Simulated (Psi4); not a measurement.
# SiSbH5 (SbH2(SiH3)): B3LYP/def2-TZVP (core potential)

What is the vertical ionisation energy of SiSbH5 (SbH2(SiH3)) at B3LYP/def2-TZVP (core potential)? 

The results are computed with Psi4 1.11.

3 further runs of the same task are left out: 3 set aside as unsound or not needed.

## Step 1: The structure to begin with

SiSbH5: 7 atoms, total charge 0, spin state singlet. SMILES: `[H][Sb]([H])[SiH3]`. The shape comes from GFN2-xTB, which is rough for such elements, and wasn't checked as a minimum.

Bond lengths: Sb1–Si4 2.534 Å, Sb1–H2 1.692 Å, Sb1–H3 1.692 Å, Si4–H5 1.461 Å, Si4–H6 1.463 Å, Si4–H7 1.462 Å. Angles: Sb1–Si4–H5 116.5°, Sb1–Si4–H6 108.6°, Sb1–Si4–H7 109.3°, H2–Sb1–Si4 90.4°, H3–Sb1–Si4 90.9°, H5–Si4–H6 107.3°, H5–Si4–H7 107.4°, H6–Si4–H7 107.3°, H2–Sb1–H3 88.4°.

## Step 2: Energy and forces at B3LYP/def2-TZVP (core potential)

input.dat reads:

```
memory 1600 mb

molecule system {
  Sb     0.597850     1.098380     1.155690
  H      1.971330     1.047760     0.168440
  H     -0.060380     2.246590     0.101670
  Si    -0.451710    -0.784440    -0.176280
  H     -0.495060    -0.611890    -1.626310
  H     -1.828920    -0.967870     0.281020
  H      0.266890    -2.028520     0.095770
  symmetry c1
  no_reorient
  no_com
}

set globals {
  basis def2-TZVP
  reference rks
  puream true
  e_convergence 1e-09
  d_convergence 1e-08
  scf_type pk
  dft_radial_points 99
  dft_spherical_points 590
}

e_tot, wfn = gradient('b3lyp', return_wfn=True)
oeprop(wfn, 'MULLIKEN_CHARGES', 'QUADRUPOLE', 'LOWDIN_CHARGES', title='B3LYP')
```

Run with:

```
$ psi4 -n 1 input.dat output.dat
```

output.dat:

```text
[...]
  Running in c1 symmetry.
[...]
  Nuclear repulsion =  114.304991523602155
[...]
  Multiplicity = 1
[...]
  Nalpha       = 21
  Nbeta        = 21
[...]
    Number of basis functions: 117
[...]
   @RKS iter   1:  -532.51250646406595   -1.39469e+00   7.30056e-03 ADIIS/DIIS
[...]
   @RKS iter  11:  -532.85404404631470   -5.68434e-13   1.49785e-09 DIIS
[...]
  @RKS Final Energy:  -532.85404404631470
   => Energetics <=
    Nuclear Repulsion Energy =            114.3049915236021548
    One-Electron Energy =               -1052.0916559049876469
    Two-Electron Energy =                 439.1064054887843895
    DFT Exchange-Correlation Energy =     -34.1737851537136166
    Empirical Dispersion Energy =           0.0000000000000000
    VV10 Nonlocal Energy =                  0.0000000000000000
    Total Energy =                       -532.8540440463146979
[...]
  -Total Gradient:
     Atom            X                  Y                   Z
    ------   -----------------  -----------------  -----------------
       1       -0.003090325852    -0.005054003415    -0.008640609849
       2       -0.006766991229     0.001074277484     0.001976064127
       3        0.004373987699    -0.005240135977     0.002211288482
       4        0.003939775379     0.005955684539     0.002449044403
       5       -0.001235026538    -0.003419493369     0.007592424867
       6        0.007495644225     0.000417394003    -0.003083795820
       7       -0.004718137533     0.006265446762    -0.002501167193
[...]
 Multipole Moments:
 ------------------------------------------------------------------------------------
     Multipole            Electronic (a.u.)      Nuclear  (a.u.)        Total (a.u.)
 ------------------------------------------------------------------------------------
 L = 1.  Multiply by 2.5417464519 to convert [e a0] to [Debye]
 Dipole X            :        -13.7459372           13.7580944            0.0121572
 Dipole Y            :        -26.3587528           26.3931434            0.0343906
 Dipole Z            :        -43.5884909           43.7160549            0.1275640
 Magnitude           :                                                    0.1326767
 L = 2.  Multiply by 1.3450342976 to convert [e a0^2] to [Debye ang]
 Quadrupole XX       :        -98.4888998           66.5232384          -31.9656614
 Quadrupole XY       :        -84.4507630           84.0114412           -0.4393217
[...]
  Mulliken Charges: (a.u.)
   Center  Symbol    Alpha    Beta     Spin     Total
       1    SB    11.44185 11.44185  0.00000  0.11629
       2     H     0.51701  0.51701  0.00000 -0.03402
       3     H     0.51651  0.51651  0.00000 -0.03301
       4    SI     6.95465  6.95465  0.00000  0.09070
       5     H     0.52088  0.52088  0.00000 -0.04175
       6     H     0.52498  0.52498  0.00000 -0.04997
       7     H     0.52412  0.52412  0.00000 -0.04824
   Total alpha = 21.00000, Total beta = 21.00000, Total charge =  0.00000
  Lowdin Charges: (a.u.)
[...]
```

Run time: 21 s. Hardware: 1 thread of AMD EPYC 9R45 (Zen 5), shared host; peak memory 0.7 GiB.

## Step 3: The doublet cation, same level

input.in reads:

```
memory 1600 mb

molecule {
  1 2
  Sb     0.597850     1.098380     1.155690
  H      1.971330     1.047760     0.168440
  H     -0.060380     2.246590     0.101670
  Si    -0.451710    -0.784440    -0.176280
  H     -0.495060    -0.611890    -1.626310
  H     -1.828920    -0.967870     0.281020
  H      0.266890    -2.028520     0.095770
  symmetry c1
}

set globals {
  reference uks
  puream true
  e_convergence 1e-09
  d_convergence 1e-08
  scf_type pk
  dft_radial_points 99
  dft_spherical_points 590
  maxiter 200
}

energy_value, wavefunction = gradient('b3lyp/def2-TZVP', return_wfn=True)
oeprop(wavefunction, 'LOWDIN_CHARGES', 'DIPOLE', 'MAYER_INDICES', title='B3LYP')
```

Run with:

```
$ psi4 -i input.in -o input.out -n 1
```

input.out:

```text
[...]
    !!!  WARNING: ECP capability is in beta. Please check occupations closely.  !!!
[...]
  Running in c1 symmetry.
[...]
  Nuclear repulsion =  114.304991523602141
[...]
  Multiplicity = 2
[...]
  Nalpha       = 21
  Nbeta        = 20
[...]
    Number of basis functions: 117
[...]
   @UKS iter   1:  -532.22464078196504   -9.93518e-01   6.62383e-03 DIIS/ADIIS
[...]
   @UKS iter  15:  -532.50692655318926   -4.20641e-12   8.51506e-09 DIIS
[...]
   @S^2 Observed:                7.537669856E-01
[...]
    Orbital Energies [Eh]
    ---------------------
    Alpha Occupied:
       1A    -66.326497     2A     -5.975492     3A     -5.491133
       4A     -4.206656     5A     -4.199639     6A     -4.197859
       7A     -3.853006     8A     -3.846634     9A     -3.846442
      10A     -1.563216    11A     -1.560348    12A     -1.558656
      13A     -1.554616    14A     -1.551956    15A     -0.843184
      16A     -0.732984    17A     -0.579164    18A     -0.567374
      19A     -0.539676    20A     -0.530649    21A     -0.520133
    Alpha Virtual:
      22A     -0.239206    23A     -0.233122    24A     -0.185001
      25A     -0.163315    26A     -0.160755    27A     -0.108254
[...]
  @UKS Final Energy:  -532.50692655318926
   => Energetics <=
    Nuclear Repulsion Energy =            114.3049915236021405
    One-Electron Energy =               -1042.0837223483486014
    Two-Electron Energy =                 429.2220261551522640
    DFT Exchange-Correlation Energy =     -33.9502218835950487
    Empirical Dispersion Energy =           0.0000000000000000
    VV10 Nonlocal Energy =                  0.0000000000000000
    Total Energy =                       -532.5069265531892597
[...]
  -Total Gradient:
     Atom            X                  Y                   Z
    ------   -----------------  -----------------  -----------------
       1       -0.006747210265    -0.010159900269     0.016920506118
       2       -0.010466667191    -0.003570111334    -0.007902689802
       3        0.002589599613    -0.011038840341    -0.007597923481
       4        0.028286193924     0.048993441174     0.004768173566
       5       -0.008352645045    -0.017579389506     0.006675919780
       6        0.003919329738    -0.006174325415    -0.006400848720
       7       -0.009229956515    -0.000472223712    -0.006460383405
[...]
 Multipole Moments:
 ------------------------------------------------------------------------------------
     Multipole            Electronic (a.u.)      Nuclear  (a.u.)        Total (a.u.)
 ------------------------------------------------------------------------------------
 L = 1.  Multiply by 2.5417464519 to convert [e a0] to [Debye]
 Dipole X            :         16.7667604          -16.9217362           -0.1549758
 Dipole Y            :         30.3282982          -30.6044004           -0.2761022
 Dipole Z            :         25.0272117          -25.2820440           -0.2548323
 Magnitude           :                                                    0.4064350
[...]
```

Wall time 33 s (1 thread of AMD EPYC 9R45 (Zen 5), shared host); peak memory 0.7 GiB.

## Step 4: What came out

At B3LYP/def2-TZVP (core potential):

```
                                          quantity          value
                      singlet SiSbH5: total energy  -532.85404 Eh
                     singlet SiSbH5: dipole moment         0.34 D
                       singlet SiSbH5: HOMO energy       -7.18 eV
                       singlet SiSbH5: LUMO energy       -0.63 eV
                     singlet SiSbH5: HOMO–LUMO gap        6.55 eV
          singlet SiSbH5: largest force on an atom     0.539 eV/Å
                      doublet cation: total energy  -532.50693 Eh
doublet cation: HOMO energy (highest over α and β)      -14.15 eV
 doublet cation: LUMO energy (lowest over α and β)      -11.72 eV
                              doublet cation: ⟨S²⟩          0.754
          doublet cation: largest force on an atom     2.919 eV/Å
vertical ionisation energy (to the doublet cation)       9.446 eV
```

The vertical ionisation energy comes to 9.45 eV (218 kcal/mol). The largest force (singlet SiSbH5) is 0.54 eV/Å: the shape isn't a stationary point for this species at this level. −ε(HOMO) before ionisation, 7.18 eV, is 2.27 eV below this ionisation energy. Mulliken charges (singlet SiSbH5) run from -0.05 on H6 to +0.12 on Sb1; they depend strongly on the basis.
